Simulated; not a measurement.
# 64-atom supercell of rocksalt PbTe with displaced atoms, uniaxial strain +0.7 %, part 2 of 2

PAW. Earlier steps stand in the parts before.

## 3. r²SCAN on the same atoms

in.yaml

```yaml
crystal:
  lattice:
    - [12.880000, 0.000000, 0.000000]
    - [0.000000, 12.880000, 0.000000]
    - [0.000000, 0.000000, 12.970160]
  atoms:
    - { symbol: Te, position: [0.256477, 0.999746, 0.988615] }
    - { symbol: Te, position: [0.241877, 0.003590, 0.503109] }
    - { symbol: Te, position: [0.247982, 0.506929, 0.005897] }
    - { symbol: Te, position: [0.256011, 0.501799, 0.495377] }
    - { symbol: Te, position: [0.755325, 0.992470, 0.004186] }
    - { symbol: Te, position: [0.751890, 0.000681, 0.495493] }
    - { symbol: Te, position: [0.742938, 0.507166, 0.994103] }
    - { symbol: Te, position: [0.753868, 0.502366, 0.502641] }
    - { symbol: Te, position: [0.996608, 0.246716, 0.000455] }
    - { symbol: Te, position: [0.997614, 0.254253, 0.501045] }
    - { symbol: Te, position: [0.003215, 0.752313, 0.996347] }
    - { symbol: Te, position: [0.996351, 0.746946, 0.494758] }
    - { symbol: Te, position: [0.504142, 0.253623, 0.995564] }
    - { symbol: Te, position: [0.498530, 0.250087, 0.497657] }
    - { symbol: Te, position: [0.500591, 0.750023, 0.002898] }
    - { symbol: Te, position: [0.496980, 0.755605, 0.494895] }
    - { symbol: Te, position: [0.000396, 0.998912, 0.249939] }
    - { symbol: Te, position: [0.005630, 0.998370, 0.748914] }
    - { symbol: Te, position: [0.001469, 0.503852, 0.251694] }
    - { symbol: Te, position: [0.002809, 0.503819, 0.748801] }
    - { symbol: Te, position: [0.498480, 0.995869, 0.252385] }
    - { symbol: Te, position: [0.495577, 0.001602, 0.745193] }
    - { symbol: Te, position: [0.496296, 0.505818, 0.253811] }
    - { symbol: Te, position: [0.493093, 0.500043, 0.742185] }
    - { symbol: Te, position: [0.249971, 0.240489, 0.249710] }
    - { symbol: Te, position: [0.251887, 0.243570, 0.746790] }
    - { symbol: Te, position: [0.254642, 0.751169, 0.252916] }
    - { symbol: Te, position: [0.254090, 0.746695, 0.755451] }
    - { symbol: Te, position: [0.748043, 0.253118, 0.248092] }
    - { symbol: Te, position: [0.753547, 0.255499, 0.744415] }
    - { symbol: Te, position: [0.742200, 0.748746, 0.249832] }
    - { symbol: Te, position: [0.752950, 0.747381, 0.750485] }
    - { symbol: Pb, position: [0.987496, 0.001350, 0.995215] }
    - { symbol: Pb, position: [0.006731, 0.998484, 0.501743] }
    - { symbol: Pb, position: [0.000375, 0.498995, 0.001136] }
    - { symbol: Pb, position: [0.994850, 0.497088, 0.494128] }
    - { symbol: Pb, position: [0.498168, 0.001587, 0.997063] }
    - { symbol: Pb, position: [0.501888, 0.995749, 0.497520] }
    - { symbol: Pb, position: [0.492959, 0.498497, 0.004487] }
    - { symbol: Pb, position: [0.500252, 0.493247, 0.494854] }
    - { symbol: Pb, position: [0.251315, 0.256722, 0.996878] }
    - { symbol: Pb, position: [0.251995, 0.250519, 0.499419] }
    - { symbol: Pb, position: [0.249593, 0.749384, 0.997274] }
    - { symbol: Pb, position: [0.252486, 0.753364, 0.500082] }
    - { symbol: Pb, position: [0.748534, 0.242184, 0.999546] }
    - { symbol: Pb, position: [0.747463, 0.246650, 0.505033] }
    - { symbol: Pb, position: [0.746166, 0.750328, 0.995988] }
    - { symbol: Pb, position: [0.744084, 0.753574, 0.505316] }
    - { symbol: Pb, position: [0.247159, 0.999743, 0.253823] }
    - { symbol: Pb, position: [0.244476, 0.000612, 0.754610] }
    - { symbol: Pb, position: [0.251206, 0.496270, 0.255466] }
    - { symbol: Pb, position: [0.244805, 0.498048, 0.744538] }
    - { symbol: Pb, position: [0.742483, 0.998852, 0.247457] }
    - { symbol: Pb, position: [0.760139, 0.993319, 0.747754] }
    - { symbol: Pb, position: [0.756062, 0.502537, 0.252448] }
    - { symbol: Pb, position: [0.748561, 0.489341, 0.752588] }
    - { symbol: Pb, position: [0.999707, 0.250797, 0.246781] }
    - { symbol: Pb, position: [0.009104, 0.254149, 0.750761] }
    - { symbol: Pb, position: [0.996578, 0.747123, 0.251251] }
    - { symbol: Pb, position: [0.001341, 0.742982, 0.746823] }
    - { symbol: Pb, position: [0.505079, 0.248575, 0.248932] }
    - { symbol: Pb, position: [0.508814, 0.249229, 0.749492] }
    - { symbol: Pb, position: [0.501904, 0.749922, 0.249596] }
    - { symbol: Pb, position: [0.497463, 0.746194, 0.750698] }
  symmetry: { detect: false }
kpoints:
  mp_grid: { grid: [1, 1, 1], shift: [0.25, 0.25, 0.25] }
hamiltonian:
  xc: r2scan
scf:
  occupations: { method: fermi_dirac, width: 0.01 }
output:
  forces: true
  eigenvalues: true
  populations: true
  eigenstates: { kpoints: [[0.25, 0.25, 0.25]], e_range: [-6.0, 6.0], localisation: true }
```

Command:

```console
$ dft run in.yaml --threads 4 --pin off --max-ram 42750MiB --runs-dir r --events-out ev --progress --plain --backend cuda --devices 0, --max-vram 37GiB
```

The program printed:

```text
Pseudopotentials: kind: paw
Functional definition: r2SCAN
  parameter k0 = 0.174
  parameter k1 = 0.065
  parameter a1 = 4.9479
  exchange = r2scan_x(k0 = k0, k1 = k1, a1 = a1)
  correlation = r2scan_c
Crystal: 64 atoms, lattice volume = 2151.677 Å³
Basis set: ecut = 500 eV, 54707 PW (Γ), exchange–correlation on 384×384×384 points (64 copies of the dense FFT grid, shifted against one another)
Bands: 576, of which v1, the nominal top of the filled ones, is band 480 counted from 1 (479 counted from 0)
Symmetry: 1 space group operations
k-points: 1
Non-local potential: Te, projectors of the file, l = 0: 2, l = 1: 2, l = 2: 2, l = 3: 2
Non-local potential: Pb, projectors of the file, l = 0: 2, l = 1: 2, l = 2: 2, l = 3: 2
PAW form: soft (Blöchl's): semilocal exchange-correlation on the pseudo side does not see the compensation charge
PAW frozen core: Te, regenerated for the run's functional (the file was generated under x = pbe(κ = 0.804, μ = 0.2195149727645171), c = pbe(β = 0.06672455060314922))
PAW frozen core: Pb, regenerated for the run's functional (the file was generated under x = pbe(κ = 0.804, μ = 0.2195149727645171), c = pbe(β = 0.06672455060314922))
PAW one-centre angular grid: Te, 590 points (default); XC on 160 Gauss nodes
PAW one-centre angular grid: Pb, 590 points (default); XC on 160 Gauss nodes
Initial density: superposition of atomic densities (neutral atoms: chi_scale 0, normalization atom), corrected by the library's trained network
Initial wavefunctions: pseudopotential atomic-orbital guess
Functional: x = r2scan, c = r2scan; τ floored in thin density (d = 2e-4 eV/Å³)
SCF iter   1: F=—  HF=-605332.641555 eV  |F-HF|=—  |Δ(HF+E_count)|=         —  Δρ=4.81e-3  dr2=3.73e-1  dr2_τ=3.23e-2  ethr=1.77e-3  ⟨swp⟩=6.0  Hψ=2267  notcnv=0  defer=50
preconditioner: auto → Resta (q_TF=auto, 2.385 Å⁻¹)  ε∞=2.9  [insulator: Δε(μ)=1.579 eV  Ē_g=14.780 eV  σ=0.010 eV  W_gap=1.00  n_scr=468 (ndim 8)  ℏωp=20.3 eV  f_vac=0.014  D(μ)=0.00/eV (n_scr^D=0)  ε∞_Penn≈2.9]
SCF iter   2: F=—  HF=-605332.794437 eV  |F-HF|=—  |Δ(HF+E_count)|=   1.53e-1  Δρ=2.08e-3  dr2=9.02e-2  dr2_τ=2.46e-3  ethr=3.89e-5  ⟨swp⟩=3.0  Hψ=990  notcnv=0  defer=92
SCF iter   3: F=—  HF=-605332.798667 eV  |F-HF|=—  |Δ(HF+E_count)|=   4.23e-3  Δρ=5.15e-4  dr2=6.48e-3  dr2_τ=3.37e-4  ethr=9.40e-6  ⟨swp⟩=3.0  Hψ=811  notcnv=0  defer=92
SCF iter   4: F=—  HF=-605332.806162 eV  |F-HF|=—  |Δ(HF+E_count)|=   7.50e-3  Δρ=1.79e-4  dr2=2.60e-3  dr2_τ=2.47e-5  ethr=6.75e-7  ⟨swp⟩=3.0  Hψ=1024  notcnv=0  defer=92
SCF iter   5: F=—  HF=-605332.796317 eV  |F-HF|=—  |Δ(HF+E_count)|=   9.84e-3  Δρ=8.28e-5  dr2=1.67e-4  dr2_τ=3.29e-6  ethr=2.70e-7  ⟨swp⟩=2.0  Hψ=605  notcnv=0  defer=92
SCF iter   6: F=—  HF=-605332.796610 eV  |F-HF|=—  |Δ(HF+E_count)|=   2.93e-4  Δρ=1.61e-5  dr2=1.21e-5  dr2_τ=2.17e-7  ethr=1.74e-8  ⟨swp⟩=2.0  Hψ=644  notcnv=0  defer=92
SCF iter   7: F=—  HF=-605332.803412 eV  |F-HF|=—  |Δ(HF+E_count)|=   6.80e-3  Δρ=4.97e-6  dr2=1.18e-6  dr2_τ=2.60e-8  ethr=1.26e-9  ⟨swp⟩=3.0  Hψ=1051  notcnv=0  defer=92
SCF iter   8: F=-605332.803412 eV  HF=-605332.803412 eV  |F-HF|=2.03e-8  |Δ(HF+E_count)|=   3.24e-7  Δρ=1.90e-6  dr2=7.95e-8  dr2_τ=2.33e-9  ethr=1.04e-11  ⟨swp⟩=11.0  Hψ=3502  notcnv=0
SCF 1 converged in 8 iterations: F = -605332.803412 eV  dr2 = 7.95e-8
NSCF: frozen V_eff on 1 k-points
SCF converged after 8 iterations
Free energy (F): -605332.803412 eV
Harris-Foulkes:  -605332.803412 eV  (|F-HF|=2.03e-8)
Internal energy: -605332.803412 eV  (E = F + TS)
E sigma→0 (E₀):  -605332.803412 eV
Fermi energy:    9.279191 eV
--- Per-component energies (eV) ---
  E_band       = -10756.273277
  E_kinetic    = 14973.793319
  E_local      = -76475.587043  (includes V_loc(G=0)·N_el)
  E_nonlocal   = 1298.837496
  E_hartree    = 40280.845877
  E_xc         = -10373.587348
  E_vxc        = -8238.729055  (∫ρ·V_xc dr)
  E_paw        = -483795.866189  (= ΣΔE_a)
  E_vpaw       = -23430.223501  (= ΣTr[D̂ρ^β])
  E_aug_tail   = -0.000619  (compensation charges beyond the density's cutoff)
  E_vtau       = 553.943086  (kinetic-family band-sum trace: ∫τ·v_τ [+ j·A + Jᵃ·Aᵃ] dr)
  E_ewald      = -91281.250358
  E_core_change = 40.011452  (= ΣΔE_core)
  E_smearing   = -0.000000  (= −TS)
  E_closure    = -0.000000  (closes the sum)
  Σ components = -605332.803412   (vs F -605332.803412, Δ=0.00e0)
--- Forces (eV/Å), atoms counted from 1 ---
  atom   1  Te    -0.17743591     0.19562119     0.67497579
  atom   2  Te     0.57109496    -0.11445096    -0.27791132
  atom   3  Te    -0.10471665    -0.35433301    -0.28391342
  atom   4  Te    -0.25164095     0.00661928     0.35060973
  atom   5  Te    -0.44515055     0.47682398    -0.30953961
  atom   6  Te    -0.15982511     0.02313198     0.24122042
  atom   7  Te     0.24283844    -0.43946066     0.32512304
  atom   8  Te    -0.17866511    -0.04000812    -0.20828943
  atom   9  Te     0.22921177     0.27935369    -0.06563786
  atom  10  Te     0.08278039    -0.26590843    -0.04625358
  atom  11  Te    -0.13926249    -0.14110787     0.05474829
  atom  12  Te     0.10315395     0.22068962     0.19368374
  atom  13  Te    -0.24441109    -0.14213446     0.11756851
  atom  14  Te     0.04384886    -0.00296285    -0.03319721
  atom  15  Te     0.02212483     0.10106042    -0.22936095
  atom  16  Te     0.07280606    -0.30417286     0.30761639
  atom  17  Te    -0.11513050     0.11265013    -0.04787077
  atom  18  Te    -0.39774222     0.12439772     0.00963585
  atom  19  Te    -0.05865802    -0.23317913    -0.19498341
  atom  20  Te    -0.28050924    -0.30068251     0.05604507
  atom  21  Te    -0.01950837     0.35219320    -0.24152222
  atom  22  Te     0.34880440    -0.06984982     0.18126467
  atom  23  Te     0.22459230    -0.37965139    -0.34861631
  atom  24  Te     0.31085136    -0.00699203     0.32306230
  atom  25  Te     0.00122967     0.50764165    -0.12069575
  atom  26  Te     0.08883383     0.34456209     0.08681251
  atom  27  Te    -0.36764732    -0.21531584    -0.03333055
  atom  28  Te    -0.15202787     0.01674507    -0.28011206
  atom  29  Te     0.11770301    -0.11624227    -0.04562761
  atom  30  Te     0.03294885    -0.56100205     0.28427905
  atom  31  Te     0.49497468     0.13450007     0.02380581
  atom  32  Te    -0.03730796     0.16219733    -0.04851524
  atom  33  Pb     0.67175519    -0.18446137     0.21149083
  atom  34  Pb    -0.38646839    -0.00398775    -0.20487454
  atom  35  Pb    -0.20852340     0.10215193    -0.07877750
  atom  36  Pb     0.18403112     0.08617250     0.18369647
  atom  37  Pb    -0.11949426    -0.12881864    -0.08798817
  atom  38  Pb    -0.02502017     0.14041560     0.12535160
  atom  39  Pb     0.18761276     0.14441200    -0.14505279
  atom  40  Pb     0.06495444     0.16487226     0.19632780
  atom  41  Pb    -0.03746133    -0.22928516     0.09984841
  atom  42  Pb    -0.12945162     0.04338996    -0.04818550
  atom  43  Pb    -0.03130561     0.23270261     0.20119941
  atom  44  Pb    -0.19023309    -0.06247719    -0.04244131
  atom  45  Pb     0.06683050     0.22823186     0.06204304
  atom  46  Pb     0.11199887     0.10833097    -0.27006707
  atom  47  Pb     0.08452425    -0.25985204     0.12547818
  atom  48  Pb     0.15530999    -0.14478679    -0.16360882
  atom  49  Pb    -0.08983712    -0.20196727    -0.11579675
  atom  50  Pb     0.40640585    -0.18202174    -0.19511300
  atom  51  Pb     0.02955596     0.09914980    -0.17364769
  atom  52  Pb     0.22361044    -0.00578285     0.09385387
  atom  53  Pb     0.25794356     0.00408272     0.16191265
  atom  54  Pb    -0.35017404     0.00572962    -0.06427443
  atom  55  Pb    -0.23269095    -0.05353385    -0.05933522
  atom  56  Pb    -0.10845879     0.46851469    -0.06984523
  atom  57  Pb     0.05547210    -0.18016438     0.15518929
  atom  58  Pb    -0.10906986    -0.14047565    -0.08657470
  atom  59  Pb     0.10925174     0.26295979    -0.14174674
  atom  60  Pb    -0.00734167     0.25041417     0.03177103
  atom  61  Pb    -0.16496908     0.03185310     0.01292330
  atom  62  Pb    -0.17481653    -0.03787869    -0.06194545
  atom  63  Pb    -0.21788515    -0.01735476    -0.04231562
  atom  64  Pb     0.11575965     0.08871406    -0.02459705
  max |Σ_I F_I| component: 2.78e-5 eV/Å
--- Band table (eV) ---
  k-point 0: bands = [... 468 lower levels ..., "7.8418", "7.8584", "7.8795", "7.9007", "7.9244", "8.1234", "8.1816", "8.1927", "8.3813", "8.4461", "8.4650", "8.4881", "10.0692", "10.1609", "10.1628", "10.1914", "10.3723", "10.3830", "10.3921", "10.4142", "10.4269", "10.4353", "10.4666", "10.4853", ... 84 higher levels ...]
--- Löwdin populations: 64 sites ---
  site symbol       q [e]
     0     Te     16.2383
     1     Te     16.2086
     2     Te     16.2173
     3     Te     16.2166
     4     Te     16.1812
     5     Te     16.2157
     6     Te     16.2456
     7     Te     16.2270
     8     Te     16.2170
     9     Te     16.2374
    10     Te     16.2432
    11     Te     16.2365
    12     Te     16.2089
    13     Te     16.2095
    14     Te     16.2213
    15     Te     16.2116
    16     Te     16.2486
    17     Te     16.2046
    18     Te     16.1928
    19     Te     16.2062
    20     Te     16.2151
    21     Te     16.2560
    22     Te     16.2150
    23     Te     16.2439
    24     Te     16.2316
    25     Te     16.2102
    26     Te     16.2458
    27     Te     16.2162
    28     Te     16.2279
    29     Te     16.1951
    30     Te     16.2268
    31     Te     16.2133
    32     Pb     13.7261
    33     Pb     13.7239
    34     Pb     13.7104
    35     Pb     13.7277
    36     Pb     13.7183
    37     Pb     13.7249
    38     Pb     13.7153
    39     Pb     13.7279
    40     Pb     13.7048
    41     Pb     13.7198
    42     Pb     13.7254
    43     Pb     13.7158
    44     Pb     13.7128
    45     Pb     13.7205
    46     Pb     13.7275
    47     Pb     13.7170
    48     Pb     13.7175
    49     Pb     13.7395
    50     Pb     13.7235
    51     Pb     13.7169
    52     Pb     13.7190
    53     Pb     13.7099
    54     Pb     13.7138
    55     Pb     13.7265
    56     Pb     13.7123
    57     Pb     13.7177
    58     Pb     13.7162
    59     Pb     13.7202
    60     Pb     13.7130
    61     Pb     13.7177
    62     Pb     13.7378
    63     Pb     13.7146
  spilling = 0.001960 (of n_electrons = 960.000000)
```

Wall time 20 s (1 × NVIDIA H100 80GB HBM3 with 4 threads of AMD EPYC 7R13, shared host); peak host memory 4.9 GiB.

Top filled level 8.488 eV, lowest empty level 10.069 eV: 1.58 eV apart at the single k point (¼, ¼, ¼).

The states next to the gap (eigenstates.tsv), from the top filled level:

| level (eV) | spin | filling | atoms sharing it | main element | its share | largest atom |
| --- | --- | --- | --- | --- | --- | --- |
| -0.11 | both | 2.00 | 46.6 | Te | 0.69 | – |
| -0.04 | both | 2.00 | 44.0 | Te | 0.73 | – |
| -0.02 | both | 2.00 | 40.8 | Te | 0.73 | – |
| 0.00 | both | 2.00 | 38.6 | Te | 0.72 | – |
| 1.58 | both | 0.00 | 59.0 | Pb | 0.60 | – |
| 1.67 | both | 0.00 | 48.5 | Pb | 0.69 | – |
| 1.67 | both | 0.00 | 49.8 | Pb | 0.69 | – |
| 1.70 | both | 0.00 | 53.6 | Pb | 0.69 | – |

Forces on the displaced atoms, rms: Te 0.43, Pb 0.30 eV/Å; the largest is 0.73 eV/Å.

Against PBE, the force components have a slope of 1.003 and differ by 0.016 eV/Å rms.

## 4. Outcome

What follows sums up all 2 parts.

```
 level        time  top filled to lowest empty (eV)  force change (eV/Å rms)
   PBE  14 s (GPU)                             1.30                        0
r²SCAN  20 s (GPU)                             1.58                    0.016
```

**In words.** r²SCAN forces are 0 % stiffer than those of PBE by the slope, and differ by 0.02 eV/Å rms. No spin–orbit coupling is included; with elements this heavy it would shift the edges. With one k point the spacing samples only the states that fold onto it, so it can exceed the gap over the zone.
